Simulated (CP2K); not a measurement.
# GFN1-xTB run of InHBrO (SMILES [OH][In][Br])

What is the vertical ionisation energy of InHBrO at GFN1-xTB? 

Program for the calculation: CP2K 2026.2.

## 1. Starting point

The species is InHBrO (4 atoms), meant as a doublet with charge 0. As SMILES, `[OH][In][Br]`. Geometry: a GFN2-xTB relaxation, a rough one for these elements and not checked as a minimum.

Bond lengths: O1–In2 2.007 Å, In2–Br3 2.611 Å, O1–H4 0.955 Å. Angles: O1–In2–Br3 107.9°, In2–O1–H4 128.0°.

## 2. A single-point energy at GFN1-xTB

gas.inp reads:

```
&GLOBAL
 PROJECT gas
 RUN_TYPE ENERGY
 PRINT_LEVEL MEDIUM
&END GLOBAL

&FORCE_EVAL
 METHOD Quickstep
 &DFT
  CHARGE 0
  MULTIPLICITY 2
  UKS T
  &QS
   METHOD XTB
   EPS_DEFAULT 1.0E-10
   &XTB
    GFN_TYPE TBLITE
    &TBLITE
     METHOD GFN1
    &END TBLITE
    CHECK_ATOMIC_CHARGES F
   &END XTB
  &END QS
  &POISSON
   PERIODIC NONE
   POISSON_SOLVER ANALYTIC
  &END POISSON
  &SCF
   SCF_GUESS ATOMIC
   EPS_SCF 1.0E-07
   MAX_SCF 150
   ADDED_MOS 8
   &DIAGONALIZATION
    ALGORITHM STANDARD
   &END DIAGONALIZATION
   &MIXING
    METHOD DIRECT_P_MIXING
    ALPHA 0.4
   &END MIXING
   &SMEAR ON
    METHOD FERMI_DIRAC
    ELECTRONIC_TEMPERATURE [K] 300
   &END SMEAR
  &END SCF
  &PRINT
   &MOMENTS
    PERIODIC F
    REFERENCE COM
    MAX_MOMENT 1
   &END MOMENTS
   &MO ON
    ENERGIES T
    OCCUPATION_NUMBERS T
    NDIGITS 6
    &EACH
     QS_SCF 0
    &END EACH
    ADD_LAST NUMERIC
   &END MO
   &HIRSHFELD OFF
   &END HIRSHFELD
  &END PRINT
 &END DFT
 &SUBSYS
  &CELL
   ABC [angstrom] 12.6 9.6 8.8
   PERIODIC NONE
  &END CELL
  &COORD
   O     -0.957150    -0.586230     0.210960
   In     0.195580     1.011100    -0.172800
   Br     2.661970     0.184530    -0.395660
   H     -1.900400    -0.609400     0.357510
  &END COORD
  &TOPOLOGY
   &CENTER_COORDINATES
   &END CENTER_COORDINATES
  &END TOPOLOGY
 &END SUBSYS
&END FORCE_EVAL
```

On the command line:

```sh
$ OMP_NUM_THREADS=1 cp2k.psmp -i gas.inp > gas.out 2>&1
```

The log of the run:

```text
CP2K| version string:                                       CP2K version 2026.2
[...]
 GLOBAL| Method name                                                        CP2K
[...]
 GLOBAL| Run type                                                         ENERGY
[...]
                             - Atoms:                                          4
[...]
                             - Spherical basis functions:                     24
[...]
 Number of electrons:                                                          9
[...]
  *** SCF run converged in    18 steps ***
[...]
  Fermi energy:                                                -0.37670128821406
[...]
 TB_DIPOLE| Moment [Debye]         -0.86657919       2.65872109      -0.23492049
 TB_DIPOLE| Derivative [a.u.]       0.00000000       0.00000000       0.00000000
[...]
 ENERGY| Total FORCE_EVAL ( QS ) energy [hartree]            -10.672851151129930
[...]
```

It took 0.46 s on 1 thread of Arm Neoverse N1, shared host; peak memory 0.14 GiB.

## 3. The singlet cation

mol.inp reads:

```
&GLOBAL
  PROJECT mol
  RUN_TYPE ENERGY
  PRINT_LEVEL MEDIUM
&END GLOBAL
&FORCE_EVAL
  METHOD Quickstep
  &DFT
    CHARGE 1
    MULTIPLICITY 1
    ! Quickstep
    &QS
      METHOD XTB
      EPS_DEFAULT 1.0E-10
      &XTB
        GFN_TYPE TBLITE
        &TBLITE
          METHOD GFN1
        &END TBLITE
        CHECK_ATOMIC_CHARGES F
      &END XTB
    &END QS
    &POISSON
      PERIODIC NONE
      POISSON_SOLVER ANALYTIC
    &END POISSON
    ! SCF settings
    &SCF
      SCF_GUESS ATOMIC
      EPS_SCF 1.0E-07
      MAX_SCF 150
      ADDED_MOS 4
      &DIAGONALIZATION
        ALGORITHM STANDARD
      &END DIAGONALIZATION
      &MIXING
        METHOD DIRECT_P_MIXING
        ALPHA 0.4
      &END MIXING
      &SMEAR ON
        METHOD FERMI_DIRAC
        ELECTRONIC_TEMPERATURE [K] 300
      &END SMEAR
    &END SCF
    &PRINT
      &MOMENTS
        PERIODIC F
        REFERENCE COM
        MAX_MOMENT 1
      &END MOMENTS
      &MO ON
        ENERGIES T
        OCCUPATION_NUMBERS T
        NDIGITS 6
        &EACH
          QS_SCF 0
        &END EACH
        ADD_LAST NUMERIC
      &END MO
      &HIRSHFELD OFF
      &END HIRSHFELD
    &END PRINT
  &END DFT
  ! structure
  &SUBSYS
    ! vacuum box
    &CELL
      ABC [angstrom] 12.6 9.6 8.8
      PERIODIC NONE
    &END CELL
    &COORD
      O     -0.957150    -0.586230     0.210960
      In     0.195580     1.011100    -0.172800
      Br     2.661970     0.184530    -0.395660
      H     -1.900400    -0.609400     0.357510
    &END COORD
    &TOPOLOGY
      &CENTER_COORDINATES
      &END CENTER_COORDINATES
    &END TOPOLOGY
  &END SUBSYS
&END FORCE_EVAL
```

On the command line:

```sh
$ OMP_NUM_THREADS=1 cp2k.psmp -i mol.inp > mol.out 2>&1
```

The log of the run:

```text
CP2K| version string:                                       CP2K version 2026.2
[...]
 GLOBAL| Method name                                                        CP2K
[...]
 GLOBAL| Run type                                                         ENERGY
[...]
                             - Atoms:                                          4
[...]
                             - Spherical basis functions:                     24
[...]
 Number of electrons:                                                         16
[...]
  *** SCF run converged in    29 steps ***
[...]
  Fermi energy:                                                -0.65390312141463
[...]
 TB_DIPOLE| Moment [Debye]         -3.71424067       1.90110422       0.26896321
 TB_DIPOLE| Derivative [a.u.]       0.00000000       0.00000000       0.00000000
[...]
 ENERGY| Total FORCE_EVAL ( QS ) energy [hartree]            -10.171981795877509
[...]
```

It took 0.45 s on 1 thread of Arm Neoverse N1, shared host; peak memory 0.14 GiB.

## 4. Outcome

Level: GFN1-xTB.

```
                                                 quantity         value
                             doublet InHBrO: total energy  -10.67285 Eh
doublet InHBrO: dipole moment (from atomic charges alone)        2.81 D
       doublet InHBrO: HOMO energy (highest over α and β)     -10.42 eV
        doublet InHBrO: LUMO energy (lowest over α and β)     -10.08 eV
                             singlet cation: total energy  -10.17198 Eh
                              singlet cation: HOMO energy     -18.67 eV
                              singlet cation: LUMO energy     -16.93 eV
                            singlet cation: HOMO–LUMO gap       1.74 eV
       vertical ionisation energy (to the singlet cation)     13.629 eV
```

In words: The vertical ionisation energy comes to 13.63 eV (314 kcal/mol). Only the singlet of the ionised species was computed; a triplet could lie lower. xTB total energies overstate such differences by several eV unless an empirical shift is taken off; none is applied here. The dipole (doublet InHBrO) comes from point charges on the atoms alone, without atomic dipoles, so it is partial.
